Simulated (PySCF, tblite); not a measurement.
# C₇H₁₀O: Lewis adducts, part 2 of 3

tblite 0.8.0 and PySCF 2.14.0. Atoms count from 0.

## Step 10: Relaxing the molecule with GFN2-xTB

This step treats C₇H₁₁O−, `CC1=CCCC[C@H]1[O-]`.

The job: settings as JSON, then the geometry in Å.

```
{"job": {"kind": "relax", "xc": "GFN2-xTB", "basis": "xTB"}, "charge": -1, "multiplicity": 1}
C      2.532800     0.098900     0.110600
C      1.018500     0.020600    -0.029400
C      0.406400    -1.039900    -0.568600
C     -1.099000    -1.147700    -0.700500
C     -1.825700    -0.270300     0.324900
C     -1.262600     1.141000     0.276500
C      0.245300     1.174000     0.493900
O      0.805800     2.123000     1.039600
H      2.822200     0.216700     1.167900
H      2.888500     0.991800    -0.404000
H      3.000500    -0.792500    -0.300100
H      0.983900    -1.853700    -0.990700
H     -1.396000    -2.214900    -0.524000
H     -1.392700    -0.915000    -1.724800
H     -2.911100    -0.234300     0.107100
H     -1.708200    -0.683200     1.348700
H     -1.428900     1.612100    -0.700800
H     -1.718800     1.793500     1.026900
H      0.576400     1.539100    -0.472100
```

The program printed:

```text
step      E/eV     max force
  0    -672.91055    8.813
  1    -673.72951    4.481
  2    -674.17666    3.105
  3    -674.64103    1.757
  4    -674.73704    1.080
  5    -674.81178    1.031
  6    -674.87317    0.602
  7    -674.92084    0.625
  8    -674.94864    0.515
  9    -674.97016    0.398
 10    -674.98753    0.411
 11    -675.00635    0.357
 12    -675.02307    0.344
 13    -675.03657    0.234
 14    -675.04725    0.231
 15    -675.05730    0.258
 16    -675.06827    0.290
 17    -675.07745    0.211
 18    -675.08368    0.221
 19    -675.08811    0.164
 20    -675.09150    0.135
 21    -675.09377    0.103
 22    -675.09546    0.092
 23    -675.09719    0.102
 24    -675.09916    0.114
 25    -675.10104    0.114
 26    -675.10263    0.097
 27    -675.10425    0.099
 28    -675.10639    0.115
 29    -675.10913    0.172
 30    -675.11220    0.185
 31    -675.11551    0.136
 32    -675.11919    0.150
 33    -675.12325    0.143
 34    -675.12718    0.172
 35    -675.13050    0.209
 36    -675.13345    0.156
 37    -675.13678    0.139
 38    -675.14027    0.144
 39    -675.14277    0.146
 40    -675.14516    0.124
 41    -675.14757    0.136
 42    -675.15012    0.144
 43    -675.15280    0.146
 44    -675.15544    0.132
 45    -675.15915    0.179
 46    -675.16363    0.230
 47    -675.16948    0.236
 48    -675.17380    0.161
 49    -675.17743    0.188
 50    -675.18077    0.163
 51    -675.18580    0.176
 52    -675.19423    0.194
 53    -675.19993    0.223
 54    -675.20443    0.168
 55    -675.20729    0.159
 56    -675.20904    0.120
 57    -675.21095    0.123
 58    -675.21256    0.090
 59    -675.21399    0.077
 60    -675.21495    0.074
 61    -675.21628    0.100
 62    -675.21767    0.108
 63    -675.21943    0.094
 64    -675.22117    0.095
 65    -675.22284    0.095
 66    -675.22434    0.090
 67    -675.22556    0.068
 68    -675.22649    0.065
 69    -675.22718    0.050
 70    -675.22771    0.050
 71    -675.22818    0.045
 72    -675.22870    0.052
 73    -675.22934    0.053
 74    -675.23011    0.064
 75    -675.23088    0.062
 76    -675.23146    0.051
 77    -675.23185    0.042
 78    -675.23213    0.033
 79    -675.23233    0.033
 80    -675.23246    0.026
 81    -675.23253    0.017
 82    -675.23258    0.015
 83    -675.23264    0.016
 84    -675.23269    0.015
 85    -675.23272    0.012
 86    -675.23275    0.012
 87    -675.23278    0.015
 88    -675.23282    0.020
 89    -675.23288    0.020
 90    -675.23295    0.019
 91    -675.23302    0.024
 92    -675.23314    0.026
 93    -675.23330    0.037
 94    -675.23348    0.038
 95    -675.23366    0.036
 96    -675.23383    0.039
 97    -675.23400    0.037
 98    -675.23417    0.039
 99    -675.23432    0.028
100    -675.23441    0.016
101    -675.23445    0.016
102    -675.23448    0.013
103    -675.23451    0.012
104    -675.23453    0.012
105    -675.23455    0.007
```

Along the way: (not every step is listed)

```csv
step,energy from step 0 (eV),largest force (eV/Å)
0,0.0000,8.8127
1,-0.8190,4.4806
2,-1.2661,3.1045
3,-1.7305,1.7569
4,-1.8265,1.0804
5,-1.9012,1.0313
6,-1.9626,0.6023
7,-2.0103,0.6248
8,-2.0381,0.5147
17,-2.1669,0.2112
26,-2.1921,0.0972
35,-2.2200,0.2091
44,-2.2449,0.1324
53,-2.2894,0.2234
62,-2.3071,0.1081
71,-2.3176,0.0447
80,-2.3219,0.0260
89,-2.3223,0.0196
98,-2.3236,0.0386
100,-2.3239,0.0156
101,-2.3239,0.0157
102,-2.3239,0.0130
103,-2.3240,0.0122
104,-2.3240,0.0121
105,-2.3240,0.0071
```

Distances of close pairs at the start and the end, largest changes first:

```csv
bond,before (Å),after (Å),change (Å)
C6–O7,1.230,1.314,+0.084
C6–H18,1.084,1.155,+0.071
C1–C6,1.484,1.539,+0.055
C5–C6,1.524,1.573,+0.049
C0–C1,1.523,1.499,-0.023
C3–H12,1.122,1.099,-0.023
C4–H15,1.110,1.092,-0.018
C0–H8,1.103,1.088,-0.014
```

The final coordinates are the input of the step that follows.

## Step 11: Vibrational analysis with GFN2-xTB

The job: settings as JSON, then the geometry in Å.

```
{"job": {"kind": "ir", "xc": "GFN2-xTB", "basis": "xTB"}, "charge": -1, "multiplicity": 1}
C      2.504249     0.142308    -0.086071
C      1.008646     0.046970    -0.135004
C      0.390074    -1.056854    -0.539631
C     -1.103046    -1.213495    -0.587571
C     -1.779636    -0.183226     0.308764
C     -1.211300     1.195109     0.021459
C      0.276560     1.225686     0.530265
O      0.422368     1.158260     1.834716
H      2.784950     0.474284     0.911798
H      2.857215     0.889576    -0.801781
H      2.988999    -0.812276    -0.305192
H      0.961083    -1.928631    -0.865927
H     -1.382325    -2.229961    -0.278457
H     -1.456340    -1.088779    -1.624164
H     -2.869928    -0.216070     0.172179
H     -1.547639    -0.405371     1.352654
H     -1.254726     1.416513    -1.051859
H     -1.773504     1.961220     0.561626
H      0.721547     2.184015     0.063320
```

The program printed:

```text
mode    cm-1     km/mol
  1      92.8     11.04
  2     154.9      5.75
  3     197.8     23.64
  4     204.4     20.52
  5     266.4      5.22
  6     308.9      1.01
  7     380.2      4.23
  8     407.0      2.28
  9     534.5      3.05
 10     569.2      5.06
 11     638.3      1.16
 12     748.3     24.67
 13     809.4     14.05
 14     851.3     25.28
 15     896.5     10.57
 16     917.6      2.37
 17     959.1     11.20
 18     990.0     14.45
 19    1021.5      2.06
 20    1031.7     12.93
 21    1078.6     26.30
 22    1118.1     24.99
 23    1129.8      1.64
 24    1155.0      5.66
 25    1166.5     51.17
 26    1193.0    193.51
 27    1239.9     18.95
 28    1270.2     41.20
 29    1304.4     20.80
 30    1319.4      7.59
 31    1335.5     21.82
 32    1342.0     16.73
 33    1352.0     25.52
 34    1373.4      1.62
 35    1475.0      4.88
 36    1482.5     10.11
 37    1484.7      0.89
 38    1495.1      3.13
 39    1501.1      3.33
 40    1715.7     27.34
 41    2166.1    612.28
 42    2824.2    106.40
 43    2860.6    173.20
 44    2885.6    126.89
 45    2888.6    158.64
 46    2904.1    253.26
 47    2942.6    140.69
 48    2951.2    189.70
 49    2952.9     43.96
 50    2976.0     38.24
 51    3019.9     22.81
ZPE 417.995  H(298)-E 441.706  G(298)-E 333.877 kJ/mol  S 361.66 J/(mol K)
```

Which atoms move in the most intense modes:

```csv
cm⁻¹,km/mol,atoms
1193,193.5,"C6 39 %, O7 27 %"
2166,612.3,H18 95 %
2861,173.2,H14 88 %
2886,126.9,"H12 65 %, H11 19 %"
2889,158.6,H16 90 %
2904,253.3,"H11 73 %, H12 16 %"
2943,140.7,"H10 46 %, H9 45 %"
2951,189.7,"H17 71 %, H9 11 %"
```

## Step 12: Optimising the geometry at PBE0-D3(BJ)/ma-def2-SVP

This step treats C₇H₁₁O−, `CC1=CCCC[C@H]1[O-]`.

The job, as its differences from that of step 11:

```diff
@@ -1,2 +1,2 @@
-{"job": {"kind": "ir", "xc": "GFN2-xTB", "basis": "xTB"}, "charge": -1, "multiplicity": 1}
+{"job": {"xc": "PBE0", "basis": "ma-def2-SVP", "d3": "d3bj", "grid": 1, "kind": "geom"}, "charge": -1, "multiplicity": 1}
 C      2.504249     0.142308    -0.086071
```

The program printed:

```text
step   0  E = -347.93984152  max force = 0.016880
step   1  E = -347.94245762  max force = 0.003406
step   2  E = -347.94256539  max force = 0.000754
step   3  E = -347.94259572  max force = 0.000709
step   4  E = -347.94260362  max force = 0.000458
step   5  E = -347.94260331  max force = 0.000077
optimisation converged
```

It took 90 s on 1 thread of Arm Neoverse V2, shared host; peak memory 0.86 GiB.

Step by step:

```csv
step,energy from step 0 (eV),largest force component (eV/Å)
0,0.0000,0.8680
1,-0.0712,0.1751
2,-0.0741,0.0388
3,-0.0749,0.0365
4,-0.0752,0.0236
5,-0.0752,0.0040
```

Close pairs (by a distance rule), those that changed most:

```csv
bond,before (Å),after (Å),change (Å)
C6–O7,1.314,1.333,+0.019
C5–C6,1.573,1.555,-0.018
C1–C2,1.328,1.346,+0.017
C5–H16,1.097,1.111,+0.014
C0–H8,1.088,1.102,+0.014
C4–H15,1.092,1.104,+0.012
C0–H9,1.093,1.105,+0.012
C0–H10,1.093,1.103,+0.010
```

The final coordinates are the input of the step that follows.

```csv
at the end point,value
point group (found at 0.08 Å tolerance),C1
"rotational constants (GHz, main isotopes)","2.862, 2.079, 1.381"
```

## Step 13: Single point (C₇H₁₁O−, CC1=CCCC[C@H]1[O-]): wB97X-D3(BJ)/ma-def2-SVP

Geometry: PBE0-D3(BJ)/ma-def2-SVP.

The job: settings as JSON, then the geometry in Å.

```
{"job": {"kind": "sp", "xc": "wB97X", "basis": "ma-def2-SVP", "d3": "d3bj", "grid": 2}, "charge": -1, "multiplicity": 1}
C      2.508582     0.123580     0.000339
C      1.019873     0.042175    -0.115673
C      0.396926    -1.069578    -0.547582
C     -1.097654    -1.234082    -0.568284
C     -1.785838    -0.186741     0.300684
C     -1.216046     1.188592    -0.004327
C      0.272600     1.270400     0.437199
O      0.450834     1.388273     1.753105
H      2.755044     0.361547     1.048039
H      2.905559     0.951189    -0.615669
H      3.011963    -0.811372    -0.299005
H      0.998178    -1.935223    -0.868041
H     -1.363737    -2.253974    -0.230849
H     -1.479614    -1.161704    -1.609705
H     -2.881889    -0.228947     0.158896
H     -1.577456    -0.398419     1.364385
H     -1.315799     1.400440    -1.090317
H     -1.755057     1.977651     0.545676
H      0.697491     2.144471    -0.169504
```

The program printed:

```text
coarse grid: 15512 points
cycle   1  E = -348.2460409639  dE =  1.340e+00  |g| = 9.320e-01  |ddm| = 7.087e+00
cycle   2  E = -346.0511234757  dE =  2.195e+00  |g| = 2.688e+00  |ddm| = 1.052e+03
cycle   3  E = -348.4254550459  dE = -2.374e+00  |g| = 2.898e-01  |ddm| = 1.051e+03
cycle   4  E = -348.4482418218  dE = -2.279e-02  |g| = 1.478e-01  |ddm| = 1.800e+00
cycle   5  E = -348.4533127839  dE = -5.071e-03  |g| = 2.746e-02  |ddm| = 1.223e+00
cycle   6  E = -348.4535451390  dE = -2.324e-04  |g| = 1.626e-02  |ddm| = 6.681e-01
cycle   7  E = -348.4536164149  dE = -7.128e-05  |g| = 5.293e-03  |ddm| = 2.903e-01
cycle   8  E = -348.4536280261  dE = -1.161e-05  |g| = 1.689e-03  |ddm| = 1.633e-01
cycle   9  E = -348.4536295684  dE = -1.542e-06  |g| = 4.047e-04  |ddm| = 5.402e-02
final grid: 148760 points
cycle  10  E = -348.5058847337  dE = -2.448e-05  |g| = 5.457e-03  |ddm| = 9.809e-02
cycle  11  E = -348.5058816823  dE =  3.051e-06  |g| = 7.026e-03  |ddm| = 4.293e-02
cycle  12  E = -348.5058907610  dE = -9.079e-06  |g| = 3.139e-04  |ddm| = 2.998e-02
cycle  13  E = -348.5058907904  dE = -2.936e-08  |g| = 1.715e-04  |ddm| = 2.448e-03
cycle  14  E = -348.5058908001  dE = -9.656e-09  |g| = 2.750e-05  |ddm| = 1.744e-03
converged SCF energy = -348.5058908001
```

It took 13 s on 1 thread of Arm Neoverse V2, shared host; peak memory 0.97 GiB.

## Step 14: Optimising the geometry with GFN2-xTB

This step treats C₇H₁₀FO−, `CC1=C([O-])CCC[C@@H]1F`.

The job: settings as JSON, then the geometry in Å.

```
{"job": {"kind": "relax", "xc": "GFN2-xTB", "basis": "xTB"}, "charge": -1, "multiplicity": 1}
C      2.532800     0.098900     0.110600
C      1.018500     0.020600    -0.029400
C      0.406400    -1.039900    -0.568600
C     -1.099000    -1.147700    -0.700500
C     -1.825700    -0.270300     0.324900
C     -1.262600     1.141000     0.276500
C      0.245300     1.174000     0.493900
O      0.805800     2.123000     1.039600
H      2.822200     0.216700     1.167900
H      2.888500     0.991800    -0.404000
H      3.000500    -0.792500    -0.300100
H      0.983900    -1.853700    -0.990700
H     -1.396000    -2.214900    -0.524000
H     -1.392700    -0.915000    -1.724800
H     -2.911100    -0.234300     0.107100
H     -1.708200    -0.683200     1.348700
H     -1.428900     1.612100    -0.700800
H     -1.718800     1.793500     1.026900
F      0.399600    -1.638600     0.656500
```

The program printed:

```text
step      E/eV     max force
  0    -788.63872   12.478
  1    -790.18439    6.119
  2    -790.82925    2.798
  3    -791.21120    1.349
  4    -791.32516    0.915
  5    -791.40453    0.675
  6    -791.44426    0.608
  7    -791.48764    0.495
  8    -791.51397    0.409
  9    -791.53032    0.286
 10    -791.54390    0.334
 11    -791.55938    0.327
 12    -791.57334    0.335
 13    -791.58568    0.273
 14    -791.59626    0.233
 15    -791.60489    0.231
 16    -791.61118    0.195
 17    -791.61579    0.161
 18    -791.61980    0.148
 19    -791.62369    0.143
 20    -791.62670    0.124
 21    -791.62871    0.107
 22    -791.63029    0.090
 23    -791.63181    0.095
 24    -791.63318    0.094
 25    -791.63422    0.073
 26    -791.63503    0.056
 27    -791.63592    0.064
 28    -791.63690    0.071
 29    -791.63769    0.072
 30    -791.63818    0.063
 31    -791.63858    0.050
 32    -791.63907    0.056
 33    -791.63975    0.069
 34    -791.64057    0.079
 35    -791.64150    0.080
 36    -791.64254    0.068
 37    -791.64362    0.075
 38    -791.64450    0.065
 39    -791.64514    0.057
 40    -791.64563    0.056
 41    -791.64610    0.056
 42    -791.64650    0.051
 43    -791.64677    0.037
 44    -791.64696    0.034
 45    -791.64716    0.037
 46    -791.64738    0.036
 47    -791.64758    0.035
 48    -791.64776    0.037
 49    -791.64796    0.037
 50    -791.64827    0.050
 51    -791.64871    0.056
 52    -791.64913    0.044
 53    -791.64940    0.031
 54    -791.64956    0.030
 55    -791.64972    0.031
 56    -791.64990    0.038
 57    -791.65010    0.041
 58    -791.65028    0.039
 59    -791.65046    0.037
 60    -791.65070    0.046
 61    -791.65104    0.052
 62    -791.65149    0.060
 63    -791.65203    0.058
 64    -791.65263    0.069
 65    -791.65336    0.084
 66    -791.65413    0.114
 67    -791.65525    0.084
 68    -791.65657    0.076
 69    -791.65780    0.071
 70    -791.65845    0.101
 71    -791.65961    0.132
 72    -791.66059    0.123
 73    -791.66226    0.069
 74    -791.66327    0.069
 75    -791.66406    0.061
 76    -791.66525    0.102
 77    -791.66669    0.122
 78    -791.66742    0.184
 79    -791.66965    0.077
 80    -791.67135    0.093
 81    -791.67437    0.138
 82    -791.64107    0.726
 83    -791.67864    0.168
 84    -791.68189    0.162
 85    -791.59967    1.559
 86    -791.68717    0.149
 87    -791.69035    0.134
 88    -791.68287    0.484
 89    -791.69565    0.100
 90    -791.69728    0.076
 91    -791.69850    0.074
 92    -791.69904    0.057
 93    -791.70012    0.033
 94    -791.70028    0.036
 95    -791.70052    0.039
 96    -791.70066    0.029
 97    -791.70081    0.025
 98    -791.70098    0.026
 99    -791.70119    0.030
100    -791.70137    0.027
101    -791.70151    0.024
102    -791.70161    0.024
103    -791.70170    0.022
104    -791.70177    0.019
105    -791.70187    0.021
106    -791.70200    0.025
107    -791.70217    0.025
108    -791.70232    0.024
109    -791.70245    0.029
110    -791.70259    0.031
111    -791.70278    0.028
112    -791.70303    0.030
113    -791.70325    0.024
114    -791.70338    0.020
115    -791.70344    0.014
116    -791.70348    0.014
117    -791.70353    0.013
118    -791.70357    0.013
119    -791.70359    0.013
120    -791.70361    0.012
121    -791.70363    0.011
122    -791.70365    0.010
123    -791.70367    0.010
124    -791.70369    0.013
125    -791.70372    0.013
126    -791.70374    0.013
127    -791.70378    0.014
128    -791.70382    0.013
129    -791.70384    0.008
```

Along the way: (not every step is listed) (the energy doesn't fall at every step)

```csv
step,energy from step 0 (eV),largest force (eV/Å)
0,0.0000,12.4784
1,-1.5457,6.1193
2,-2.1905,2.7977
3,-2.5725,1.3486
4,-2.6864,0.9152
5,-2.7658,0.6746
6,-2.8055,0.6079
7,-2.8489,0.4948
8,-2.8752,0.4087
19,-2.9850,0.1426
30,-2.9995,0.0630
41,-3.0074,0.0560
52,-3.0104,0.0440
63,-3.0133,0.0582
74,-3.0245,0.0688
85,-2.9609,1.5589
96,-3.0619,0.0293
107,-3.0634,0.0248
118,-3.0648,0.0127
124,-3.0650,0.0126
125,-3.0650,0.0129
126,-3.0650,0.0128
127,-3.0651,0.0137
128,-3.0651,0.0125
129,-3.0651,0.0082
```

Distances of close pairs at the start and the end, largest changes first:

```csv
bond,before (Å),after (Å),change (Å)
C2–F18,1.364,1.495,+0.131
C1–C2,1.338,1.459,+0.121
C1–C6,1.484,1.378,-0.106
C6–O7,1.230,1.260,+0.030
C3–H12,1.122,1.095,-0.026
C5–C6,1.524,1.547,+0.023
C2–H11,1.083,1.103,+0.019
C4–H15,1.110,1.092,-0.018
```

The next job starts from the end point, and lists it.

## Step 15: Infrared spectrum with GFN2-xTB

The job: settings as JSON, then the geometry in Å.

```
{"job": {"kind": "ir", "xc": "GFN2-xTB", "basis": "xTB"}, "charge": -1, "multiplicity": 1}
C      2.499002     0.114646     0.127797
C      0.992215     0.084682     0.059249
C      0.384465    -1.211421    -0.224703
C     -1.077699    -1.162082    -0.629705
C     -1.820128    -0.248186     0.333705
C     -1.264742     1.160213     0.210198
C      0.277651     1.236881     0.303623
O      0.766706     2.375203     0.532890
H      2.885954    -0.536101     0.919728
H      2.805208     1.136947     0.335832
H      2.957718    -0.207171    -0.817084
H      0.980483    -1.808541    -0.934935
H     -1.499221    -2.172939    -0.617682
H     -1.145658    -0.770051    -1.648269
H     -2.898533    -0.263355     0.125213
H     -1.665701    -0.618209     1.349614
H     -1.554400     1.587917    -0.758042
H     -1.680800     1.809845     0.985702
F      0.417872    -2.126683     0.956593
```

The program printed:

```text
mode    cm-1     km/mol
  1      91.6      2.18
  2     116.3      7.10
  3     153.7      1.02
  4     188.3      5.32
  5     228.5      9.87
  6     276.5     20.21
  7     353.1     37.40
  8     361.3    120.30
  9     383.2      5.01
 10     468.4     93.89
 11     517.1     32.72
 12     527.7     90.90
 13     555.0     14.08
 14     664.3     37.14
 15     756.2     15.08
 16     867.3     12.37
 17     904.0      7.23
 18     930.9     13.12
 19     960.4     36.76
 20    1028.5     13.40
 21    1047.9      6.94
 22    1062.7     19.21
 23    1089.3     36.25
 24    1114.2     29.67
 25    1137.6      2.83
 26    1165.5      0.63
 27    1213.6     14.60
 28    1235.0      2.31
 29    1275.6     55.69
 30    1311.6      0.79
 31    1327.6     38.98
 32    1340.1      7.35
 33    1350.8     39.84
 34    1378.2     45.70
 35    1401.4     69.38
 36    1473.7      2.40
 37    1485.7      0.70
 38    1498.2      1.09
 39    1499.5      1.05
 40    1516.9     22.73
 41    1660.6    598.46
 42    2802.1    130.40
 43    2860.1    161.99
 44    2874.6    138.68
 45    2898.7    112.54
 46    2912.6    133.89
 47    2925.1    119.29
 48    2952.0     95.75
 49    2952.6     63.38
 50    2979.7     75.84
 51    3033.2     28.87
ZPE 401.400  H(298)-E 427.741  G(298)-E 313.501 kJ/mol  S 383.16 J/(mol K)
```

Which atoms move in the most intense modes:

```csv
cm⁻¹,km/mol,atoms
361,120.3,"F18 36 %, C1 20 %, O7 12 %"
1661,598.5,"C6 58 %, C1 24 %, O7 13 %"
2802,130.4,H11 93 %
2860,162.0,"H10 79 %, H8 12 %"
2875,138.7,H14 88 %
2899,112.5,H16 83 %
2913,133.9,"H8 81 %, H10 14 %"
2925,119.3,H12 83 %
```

## Step 16: Relaxing the molecule at PBE0-D3(BJ)/ma-def2-SVP

This step treats C7H10FO−, `CC1=C([O-])CCC[C@@H]1F`.

The job, as its differences from that of step 15:

```diff
@@ -1,2 +1,2 @@
-{"job": {"kind": "ir", "xc": "GFN2-xTB", "basis": "xTB"}, "charge": -1, "multiplicity": 1}
+{"job": {"xc": "PBE0", "basis": "ma-def2-SVP", "d3": "d3bj", "grid": 1, "kind": "geom"}, "charge": -1, "multiplicity": 1}
 C      2.499002     0.114646     0.127797
```

The program printed:

```text
step   0  E = -447.07339353  max force = 0.022019
step   1  E = -447.07536932  max force = 0.002852
step   2  E = -447.07544460  max force = 0.001070
step   3  E = -447.07547015  max force = 0.000881
step   4  E = -447.07550319  max force = 0.000678
step   5  E = -447.07554845  max force = 0.000317
step   6  E = -447.07554623  max force = 0.000110
step   7  E = -447.07554695  max force = 0.000041
optimisation converged
```

Run time: 2.4 min. Hardware: 1 thread of Arm Neoverse V2, shared host; peak memory 0.95 GiB.

The steps of the relaxation:

```csv
step,energy from step 0 (eV),largest force component (eV/Å)
0,0.0000,1.1323
1,-0.0538,0.1467
2,-0.0558,0.0550
3,-0.0565,0.0453
4,-0.0574,0.0349
5,-0.0586,0.0163
6,-0.0586,0.0057
7,-0.0586,0.0021
```

Close pairs (by a distance rule), those that changed most:

```csv
bond,before (Å),after (Å),change (Å)
C1–C6,1.378,1.404,+0.027
C0–H9,1.087,1.102,+0.014
C5–C6,1.547,1.533,-0.014
C0–H8,1.096,1.109,+0.013
C3–H13,1.094,1.106,+0.013
C4–H15,1.092,1.104,+0.012
C5–H16,1.097,1.108,+0.010
C0–H10,1.099,1.109,+0.010
```

The final coordinates are the input of the step that follows.

```csv
at the end point,value
point group (found at 0.08 Å tolerance),C1
"rotational constants (GHz, main isotopes)","2.041, 1.667, 1.035"
```

(Continued in part 3 of 3.)
